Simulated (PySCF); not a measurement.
# C₄N₄Ni: ligand-field states

Wanted: ligand-field states for C₄N₄Ni.

Programs: PySCF 2.14.0, with routines of our own; each step states its level. All values are computed. Atoms count from 0.

## (1) The system as given

9 atoms, charge 0, states of the metal's open shell are computed; geometry from: model geometry, bond lengths from ionic radii.

## (2) Ligand-field states: state-averaged CASSCF

What the job is given:

```
{"job": {"kind": "lf", "basis": {"metal": "x2c-TZVPall", "ligand": "x2c-SVPall"}, "nevpt": true}, "charge": 0, "metal": "Ni", "open_shell": "d6"}
Ni     0.000000     0.000000     0.000000
C      1.016136     1.016136     1.016137
N      1.688749     1.688749     1.688750
C     -1.016136    -1.016136     1.016137
N     -1.688749    -1.688749     1.688750
C     -1.016136     1.016136    -1.016137
N     -1.688749     1.688749    -1.688750
C      1.016136    -1.016136    -1.016137
N      1.688749    -1.688749    -1.688750
```

With the program's defaults for keys left out, this is: state-averaged CASSCF of the metal d shell, SC-NEVPT2 on the averaged canonical orbitals, state-interaction spin-orbit coupling.

Started as:

```bash
> OMP_NUM_THREADS=1 python lf_run.py task.json out
```

This one command runs all jobs of the session in turn.

The log of the run:

```text
basis functions 160, electrons 80, active (6e, 5o)
stage 1: DIIS on the effective Fock matrix, level shift 0.30
cycle   1  E = -1876.5606979687  dE = -1.877e+03  max|g| = 3.627e+00
cycle   2  E = -1880.2868464311  dE = -3.726e+00  max|g| = 2.833e+00
cycle   3  E = -1879.0645991035  dE =  1.222e+00  max|g| = 3.268e+00
cycle   4  E = -1886.4050143958  dE = -7.340e+00  max|g| = 6.889e-01
cycle   5  E = -1886.5263072473  dE = -1.213e-01  max|g| = 5.190e-01
cycle   6  E = -1886.4910661118  dE =  3.524e-02  max|g| = 5.408e-01
cycle   7  E = -1887.0095285763  dE = -5.185e-01  max|g| = 3.748e-01
cycle   8  E = -1887.4209576189  dE = -4.114e-01  max|g| = 1.313e-01
cycle   9  E = -1887.4736170445  dE = -5.266e-02  max|g| = 9.261e-02
cycle  10  E = -1887.5086347225  dE = -3.502e-02  max|g| = 9.205e-02
cycle  11  E = -1887.5367604244  dE = -2.813e-02  max|g| = 7.505e-02
cycle  12  E = -1887.5542354483  dE = -1.748e-02  max|g| = 6.694e-02
cycle  13  E = -1887.5718954476  dE = -1.766e-02  max|g| = 5.069e-02
cycle  14  E = -1887.5845739332  dE = -1.268e-02  max|g| = 4.562e-02
cycle  15  E = -1887.5998524691  dE = -1.528e-02  max|g| = 4.374e-02
stage 2: quasi-Newton rotations from the point of smallest gradient
cycle  18  E = -1887.6044393031  dE = -4.587e-03  max|g| = 4.679e-02
cycle  19  E = -1887.6276341139  dE = -2.319e-02  max|g| = 4.469e-02
cycle  20  E = -1887.6305678039  dE = -2.934e-03  max|g| = 3.822e-02
cycle  21  E = -1887.6321163875  dE = -1.549e-03  max|g| = 1.405e-02
cycle  22  E = -1887.6323014201  dE = -1.850e-04  max|g| = 3.451e-03
cycle  23  E = -1887.6323372449  dE = -3.582e-05  max|g| = 2.415e-03
cycle  24  E = -1887.6323472367  dE = -9.992e-06  max|g| = 1.156e-03
cycle  25  E = -1887.6323503116  dE = -3.075e-06  max|g| = 4.266e-04
cycle  26  E = -1887.6323518473  dE = -1.536e-06  max|g| = 5.466e-04
cycle  27  E = -1887.6323522769  dE = -4.296e-07  max|g| = 2.237e-04
cycle  28  E = -1887.6323523775  dE = -1.006e-07  max|g| = 7.466e-05
cycle  29  E = -1887.6323523899  dE = -1.240e-08  max|g| = 3.564e-05
cycle  30  E = -1887.6323523931  dE = -3.159e-09  max|g| = 1.732e-05
cycle  31  E = -1887.6323523938  dE = -6.860e-10  max|g| = 7.115e-06
converged average energy = -1887.6323523938

 mult deg   label        CASSCF/cm-1   NEVPT2/cm-1
   3   3   3T1                 0.1           0.1
   1   2   1E               4518.1        4379.8
   1   3   1T2              8614.7        6362.3
   1   1   1A1             13388.7       14975.1
   5   2   5E              -5889.3       22000.0
   3   3   3T1              6266.2       28571.4
   3   3   3T2              7266.1       30060.1
   3   1   3A1             13239.2       31774.3
   3   2   3E               8342.6       33056.4
   3   1   3A2             13816.8       33168.7
   1   3   1T2             12699.3       34243.2
   1   1   1A1             97795.9       35180.6
   1   1   1A2             17085.8       36336.1
   1   3   1T1             15625.7       36949.2
   3   2   3E              15526.9       37122.3
   1   2   1E              21597.0       38193.9
   3   3   3T2             18741.2       39397.8
   3   3   3T1             18250.5       39440.2
   5   3   5T2              8386.1       43535.6
   1   3   1T1             26657.8       44514.6
   1   1   1A1             31649.8       44888.5
   3   2   3E              22686.3       50025.4
   1   3   1T2             29282.1       51230.5
   1   3   1T2             30396.0       52348.7
   3   3   3T2             24379.2       53123.1
   1   1   1A1             32239.4       54918.5
   3   3   3T1             26193.8       55882.8
   3   3   3T1             33269.8       56608.4
   3   1   3A2             40966.3       57037.8
   3   3   3T2             31044.0       60709.7
   1   2   1E              31347.9       61085.3
   1   1   1A2             36598.2       62866.1
   1   3   1T2             42572.4       64481.4
   1   3   1T1             43171.2       64710.8
   1   2   1E              47688.8       66872.4
   3   3   3T1             46386.8       68813.5
   3   3   3T2             59336.0       69481.7
   3   3   3T1             55657.3       71350.1
   1   3   1T1             58690.9       72959.5
   1   1   1A1             71468.5       73103.4
   1   3   1T2             71021.5       73394.7
   1   2   1E              62343.1       73552.3
   1   3   1T2             61400.5       73783.1

spin-orbit levels / cm-1
      0.00  x1  3T1 1.00
      0.07  x1  3T1 1.00
      0.10  x1  3T1 1.00
      3.17  x1  3T1 1.00
      3.23  x1  3T1 1.00
     81.02  x1  3T1 1.00
     81.09  x1  3T1 1.00
     81.12  x1  3T1 1.00
     95.79  x1  3T1 1.00
   4426.92  x1  1E 1.00
   4427.09  x1  1E 1.00
   6415.38  x1  1T2 1.00
   6415.49  x1  1T2 1.00
   6415.62  x1  1T2 1.00
  15040.64  x1  1A1 1.00
  22058.27  x1  5E 1.00
  22058.34  x1  5E 1.00
  22058.45  x1  5E 1.00
  22058.56  x1  5E 1.00
  22058.59  x1  5E 1.00
  22058.68  x1  5E 1.00
  22058.84  x1  5E 1.00
  22058.95  x1  5E 1.00
  22059.07  x1  5E 1.00
  22059.29  x1  5E 1.00
  28454.62  x1  3T1 1.00
  28454.67  x1  3T1 1.00
  28454.74  x1  3T1 1.00
  28460.43  x1  3T1 1.00
  28460.57  x1  3T1 1.00
```

Wall time 17 s (1 thread of Intel Xeon Platinum 8559C, shared host); peak memory 0.37 GiB.

Warnings kept with the result: an active orbital is not mainly the metal shell.

An active orbital is only 51 % metal, under the run's own bar for a metal shell, so levels, ζ, ground spin and magnetism of this run may not be those of the metal's shell and are not read here.

## (3) Ligand-field states: state-averaged CASSCF (angle to the S4 axis at 45°)

What the job is given:

```
{"job": {"kind": "lf", "basis": {"metal": "x2c-TZVPall", "ligand": "x2c-SVPall"}, "nevpt": true, "reuse": true}, "charge": 0, "metal": "Ni", "open_shell": "d6"}
Ni     0.000000     0.000000     0.000000
C      0.880000     0.880000     1.244508
N      1.462500     1.462500     2.068287
C     -0.880000    -0.880000     1.244508
N     -1.462500    -1.462500     2.068287
C     -0.880000     0.880000    -1.244508
N     -1.462500     1.462500    -2.068287
C      0.880000    -0.880000    -1.244508
N      1.462500    -1.462500    -2.068287
```

Method: state-averaged CASSCF of the metal d shell, SC-NEVPT2 on the averaged canonical orbitals, state-interaction spin-orbit coupling.

The log of the run:

```text
basis functions 160, electrons 80, active (6e, 5o)
start from the orbitals of the previous structure
stage 1: DIIS on the effective Fock matrix, level shift 0.30
cycle   1  E = -1874.5511988656  dE = -1.875e+03  max|g| = 5.318e+00
cycle   2  E = -1885.6768716785  dE = -1.113e+01  max|g| = 9.754e-01
cycle   3  E = -1886.9169119657  dE = -1.240e+00  max|g| = 3.632e-01
cycle   4  E = -1887.2175697676  dE = -3.007e-01  max|g| = 4.141e-01
cycle   5  E = -1887.3357918304  dE = -1.182e-01  max|g| = 1.966e-01
cycle   6  E = -1887.4281680844  dE = -9.238e-02  max|g| = 1.495e-01
cycle   7  E = -1887.5121376109  dE = -8.397e-02  max|g| = 1.289e-01
cycle   8  E = -1887.5494437898  dE = -3.731e-02  max|g| = 1.225e-01
cycle   9  E = -1887.5623215205  dE = -1.288e-02  max|g| = 1.473e-01
cycle  10  E = -1887.5136045748  dE =  4.872e-02  max|g| = 2.457e-01
cycle  11  E = -1887.3207654673  dE =  1.928e-01  max|g| = 4.045e-01
cycle  12  E = -1887.0519257428  dE =  2.688e-01  max|g| = 6.193e-01
cycle  13  E = -1886.9266926492  dE =  1.252e-01  max|g| = 7.171e-01
cycle  14  E = -1886.8786394966  dE =  4.805e-02  max|g| = 7.370e-01
cycle  15  E = -1886.8568197753  dE =  2.182e-02  max|g| = 7.027e-01
stage 2: quasi-Newton rotations from the point of smallest gradient
cycle  17  E = -1887.5823243528  dE = -3.288e-02  max|g| = 1.126e-01
cycle  18  E = -1887.6015437369  dE = -1.922e-02  max|g| = 5.119e-02
cycle  20  E = -1887.6023687578  dE = -8.250e-04  max|g| = 9.162e-02
cycle  21  E = -1887.6078298186  dE = -5.461e-03  max|g| = 3.684e-02
cycle  22  E = -1887.6102311823  dE = -2.401e-03  max|g| = 2.723e-02
cycle  23  E = -1887.6113678676  dE = -1.137e-03  max|g| = 7.708e-03
cycle  24  E = -1887.6115550286  dE = -1.872e-04  max|g| = 5.346e-03
cycle  25  E = -1887.6116258999  dE = -7.087e-05  max|g| = 1.806e-03
cycle  26  E = -1887.6116373347  dE = -1.143e-05  max|g| = 9.097e-04
cycle  27  E = -1887.6116425162  dE = -5.181e-06  max|g| = 4.501e-04
cycle  28  E = -1887.6116440476  dE = -1.531e-06  max|g| = 2.852e-04
cycle  29  E = -1887.6116443684  dE = -3.207e-07  max|g| = 1.201e-04
cycle  30  E = -1887.6116444371  dE = -6.871e-08  max|g| = 3.788e-05
cycle  31  E = -1887.6116444511  dE = -1.404e-08  max|g| = 3.329e-05
cycle  32  E = -1887.6116444528  dE = -1.639e-09  max|g| = 1.281e-05
cycle  33  E = -1887.6116444529  dE = -1.082e-10  max|g| = 4.119e-06
converged average energy = -1887.6116444529

 mult deg   label        CASSCF/cm-1   NEVPT2/cm-1
   1   1   1A1                 0.0           0.0
   1   1   1A1           -106985.6      189009.3
   3   2   3E            -107422.2      208198.1
   1   2   1E            -100507.8      216928.4
   3   2   3E            -108242.6      227626.7
   3   1   3A2            -97021.5      233242.3
   1   2   1E            -102192.4      234639.0
   3   2   3E            -101304.4      234748.2
   1   2   1E             -89944.5      237341.9
   1   1   1B1            -95103.2      238352.6
   5   1   5B1           -112837.7      239795.3
   5   1   5A1           -109077.5      240416.2
   1   1   1B2            -89318.1      242022.9
   3   1   3A2           -102170.8      244992.0
   1   1   1A1            -88635.5      245481.3
   3   1   3B2            -98095.5      248062.0
   3   1   3A1            -91942.7      250380.0
   3   1   3B1            -98176.4      250487.2
   1   1   1B1            -88902.8      252355.2
   3   1   3B1            -93383.1      252408.8
   5   1   5B2           -107951.0      253489.0
   1   1   1B2            -92146.2      253581.1
   3   1   3A1            -94927.9      253801.6
   3   1   3A1            -88002.5      254328.1
   3   1   3B1            -89835.2      254820.9
   1   1   1A2            -90785.8      255678.9
   3   1   3A1            -97808.3      256157.6
   1   1   1A1            -73485.6      257028.3
   3   1   3A2            -92180.2      258261.1
   1   1   1B1            -83725.4      258892.1
   3   1   3B2            -93923.0      261295.7
   1   1   1B2            -77813.3      261829.6
   3   1   3B2            -86890.2      261895.4
   1   1   1A1            -85592.0      262277.2
   1   1   1A1            -83276.1      262305.7
   3   1   3B1            -80508.4      262480.9
   1   1   1A2            -79719.1      262904.3
   3   1   3A2            -77556.2      263219.0
   1   1   1B2            -86736.0      263703.6
   3   1   3B2            -84563.9      265129.6
   3   1   3A2            -87328.6      265749.0
   3   2   3E             -82063.4      266205.9
   5   2   5E             -90757.4      267524.9
   1   1   1B1            -82557.8      269909.4
   1   2   1E             -75639.1      271359.4
   1   1   1B1            -73642.2      272496.2
   1   1   1A2            -69710.5      272761.0
   1   1   1B2            -69240.4      273323.8
   1   1   1A1            -69007.5      274918.8
   3   2   3E             -75212.9      275126.5
   3   1   3B2            -29083.5      277405.6
   1   1   1B2            -16706.2      277461.4
   3   2   3E             -75926.2      277643.9
   1   2   1E             -64041.6      279330.8
   3   2   3E             -71743.7      279999.6
   1   1   1A1            -15747.4      280389.8
   3   2   3E             -66608.6      280394.0
   3   1   3A2            -68721.3      281706.5
   1   2   1E             -69089.1      282809.5
   3   2   3E             -68153.2      284235.6

spin-orbit levels / cm-1
      0.00  x1  1A1 1.00
 188989.62  x1  1A1 1.00
 208043.23  x1  3E 1.00
 208043.54  x1  3E 1.00
 208168.18  x1  3E 1.00
 208168.32  x1  3E 1.00
 208310.71  x1  3E 1.00
 208312.45  x1  3E 1.00
 216913.69  x1  1E 1.00
 216913.82  x1  1E 1.00
 227404.05  x1  3E 1.00
 227406.80  x1  3E 1.00
 227618.02  x1  3E 1.00
 227618.07  x1  3E 1.00
 227813.93  x1  3E 1.00
 227820.67  x1  3E 1.00
 233179.17  x1  3A2 0.99
 233194.58  x2  3A2 0.99
 234577.84  x1  1E 0.73 3E 0.27
 234577.86  x1  1E 0.73 3E 0.27
 234742.17  x1  3E 1.00
 234742.81  x1  3E 0.99
 234743.58  x1  3E 1.00
 234746.08  x1  3E 1.00
 234777.65  x2  3E 0.73 1E 0.27
 237338.83  x2  1E 0.99
 238307.85  x1  1B1 1.00
 239778.98  x2  5B1 1.00
 239782.74  x2  5B1 1.00
 239784.00  x1  5B1 1.00
```

Wall time 14 s (1 thread of Intel Xeon Platinum 8559C, shared host); peak memory 0.38 GiB.

Warnings kept with the result: an active orbital is not mainly the metal shell.

An active orbital is only 46 % metal, under the run's own bar for a metal shell, so levels, ζ, ground spin and magnetism of this run may not be those of the metal's shell and are not read here.

## (4) Ligand-field states: state-averaged CASSCF (angle to the S4 axis at 50°)

What the job is given:

```
{"job": {"kind": "lf", "basis": {"metal": "x2c-TZVPall", "ligand": "x2c-SVPall"}, "nevpt": true, "reuse": true}, "charge": 0, "metal": "Ni", "open_shell": "d6"}
Ni     0.000000     0.000000     0.000000
C      0.953348     0.953348     1.131306
N      1.584400     1.584400     1.880154
C     -0.953348    -0.953348     1.131306
N     -1.584400    -1.584400     1.880154
C     -0.953348     0.953348    -1.131306
N     -1.584400     1.584400    -1.880154
C      0.953348    -0.953348    -1.131306
N      1.584400    -1.584400    -1.880154
```

With the program's defaults for keys left out, this is: state-averaged CASSCF of the metal d shell, SC-NEVPT2 on the averaged canonical orbitals, state-interaction spin-orbit coupling.

The log of the run:

```text
basis functions 160, electrons 80, active (6e, 5o)
start from the orbitals of the previous structure
stage 1: DIIS on the effective Fock matrix, level shift 0.30
cycle   1  E = -1880.3719340713  dE = -1.880e+03  max|g| = 2.819e+00
cycle   2  E = -1886.2091443596  dE = -5.837e+00  max|g| = 7.275e-01
cycle   3  E = -1887.0132249699  dE = -8.041e-01  max|g| = 2.556e-01
cycle   4  E = -1886.7481042635  dE =  2.651e-01  max|g| = 3.844e-01
cycle   5  E = -1886.2695265632  dE =  4.786e-01  max|g| = 7.916e-01
cycle   6  E = -1885.6437141559  dE =  6.258e-01  max|g| = 1.081e+00
cycle   7  E = -1885.4084521341  dE =  2.353e-01  max|g| = 1.242e+00
cycle   8  E = -1885.3330953968  dE =  7.536e-02  max|g| = 1.398e+00
cycle   9  E = -1885.2905798444  dE =  4.252e-02  max|g| = 1.470e+00
cycle  10  E = -1885.2833815427  dE =  7.198e-03  max|g| = 1.505e+00
...
cycle  32  E = -1887.6263664689  dE = -3.229e-03  max|g| = 3.292e-02
cycle  33  E = -1887.6272949192  dE = -9.285e-04  max|g| = 7.573e-03
cycle  34  E = -1887.6275685987  dE = -2.737e-04  max|g| = 9.313e-03
cycle  35  E = -1887.6276680204  dE = -9.942e-05  max|g| = 4.194e-03
cycle  36  E = -1887.6276987428  dE = -3.072e-05  max|g| = 2.258e-03
cycle  37  E = -1887.6277091617  dE = -1.042e-05  max|g| = 1.034e-03
cycle  38  E = -1887.6277102269  dE = -1.065e-06  max|g| = 4.255e-04
cycle  39  E = -1887.6277104558  dE = -2.289e-07  max|g| = 1.585e-04
cycle  40  E = -1887.6277104847  dE = -2.893e-08  max|g| = 1.060e-04
cycle  41  E = -1887.6277104926  dE = -7.889e-09  max|g| = 2.437e-05
cycle  42  E = -1887.6277104931  dE = -4.966e-10  max|g| = 9.376e-06
converged average energy = -1887.6277104931

 mult deg   label        CASSCF/cm-1   NEVPT2/cm-1
   1   1   1A1                 0.0           0.0
   3   2   3E              -1827.2        3276.7
   1   2   1E               6320.9       10882.2
   1   1   1B1              7459.0       19211.3
   3   1   3A2              2986.5       20273.7
   1   1   1A1             14433.5       26799.0
   1   1   1B2             11632.1       29109.8
   5   1   5B1             -6824.7       29408.0
   3   2   3E               1113.0       29569.1
   3   1   3A2              5650.9       30475.4
   5   1   5A1             -5513.1       30497.1
   1   1   1B2             13053.7       34611.2
   1   2   1E               7770.4       35666.2
   3   2   3E               7777.6       36876.7
   3   1   3B2              6883.0       38112.7
   3   1   3B1              7604.9       40470.2
   3   1   3A1             12852.9       40819.6
   3   1   3A1              8323.7       41384.7
   3   1   3B1             12924.1       41527.6
   1   2   1E              17319.1       43124.8
   1   1   1B1             16579.5       44069.4
   3   1   3B1             15508.9       44115.3
   1   1   1A2             14891.7       44959.3
   3   2   3E              17658.8       46318.6
   1   1   1A1             31584.0       46418.0
   1   1   1A1             20723.1       46456.8
   1   1   1B1             21466.9       46460.0
   5   1   5B2              2467.1       47306.8
   3   1   3A2             15933.0       48016.7
   3   1   3A1             13251.8       48283.7
   3   1   3A1             18353.5       49345.4
   1   2   1E              25133.4       50843.0
   3   1   3B2             15740.4       51645.7
   3   1   3B2             20514.6       51977.4
   1   1   1B2             28645.2       52272.9
   1   1   1A2             26012.4       52470.4
   5   2   5E              10889.2       54045.2
   3   2   3E              23717.6       56505.6
   3   1   3B1             25182.6       58426.1
   3   1   3A2             29621.5       59182.3
   3   1   3A2             21367.0       59969.7
   1   2   1E              34292.7       60941.3
   1   1   1B2             23667.7       62183.5
   3   2   3E              26525.9       63766.1
   3   1   3B2             25333.6       64101.3
   1   1   1A1             25998.5       64584.6
   1   1   1B1             27111.3       65266.6
   3   2   3E              28843.0       66049.4
   3   2   3E              35234.0       67111.7
   1   1   1B1             34394.5       68095.6
   1   1   1A2             38470.4       68243.6
   1   1   1B2             38688.0       68363.2
   3   1   3B1             44405.4       68965.6
   1   2   1E              32347.2       69038.8
   3   2   3E              33454.4       71063.3
   1   1   1A1             36724.8       71070.1
   3   1   3A2             41181.5       74268.7
   1   2   1E              44144.8       74599.4
   1   2   1E              45299.7       74946.3
   3   1   3B2             66279.9       76214.7

spin-orbit levels / cm-1
      0.00  x1  1A1 0.99
   3263.82  x1  3E 1.00
   3264.32  x1  3E 1.00
   3290.50  x2  3E 1.00
   3323.36  x1  3E 1.00
   3332.97  x1  3E 0.99
  10896.30  x2  1E 1.00
  19222.92  x1  1B1 1.00
  20274.20  x1  3A2 1.00
  20287.94  x2  3A2 1.00
  26813.38  x1  1A1 0.99
  29113.91  x1  1B2 0.98
  29409.53  x1  5B1 0.53 3E 0.46
  29427.35  x1  5B1 0.97 3E 0.03
  29428.01  x1  5B1 0.97
  29429.40  x2  5B1 0.94 3E 0.06
  29441.64  x1  3E 0.96
  29471.95  x1  3E 0.51 5B1 0.47
  29587.63  x2  3E 0.93 5B1 0.06
  29711.21  x1  3E 0.94 5B1 0.03
  29732.89  x1  3E 0.97
  30180.35  x1  3A2 0.50 5A1 0.49
  30216.32  x2  3A2 0.54 5A1 0.46
  30555.15  x1  5A1 0.98
  30555.27  x1  5A1 0.98
  30831.76  x2  5A1 0.53 3A2 0.46
  30888.98  x1  5A1 0.50 3A2 0.47
  34594.67  x1  1B2 0.99
  35681.07  x2  1E 1.00
  36831.75  x1  3E 1.00
```

Run time: 15 s. Hardware: 1 thread of Intel Xeon Platinum 8559C, shared host; peak memory 0.38 GiB.

Warnings kept with the result: an active orbital is not mainly the metal shell.

An active orbital is only 49 % metal, under the run's own bar for a metal shell, so levels, ζ, ground spin and magnetism of this run may not be those of the metal's shell and are not read here.

(Part 1 of 3 ends here.)
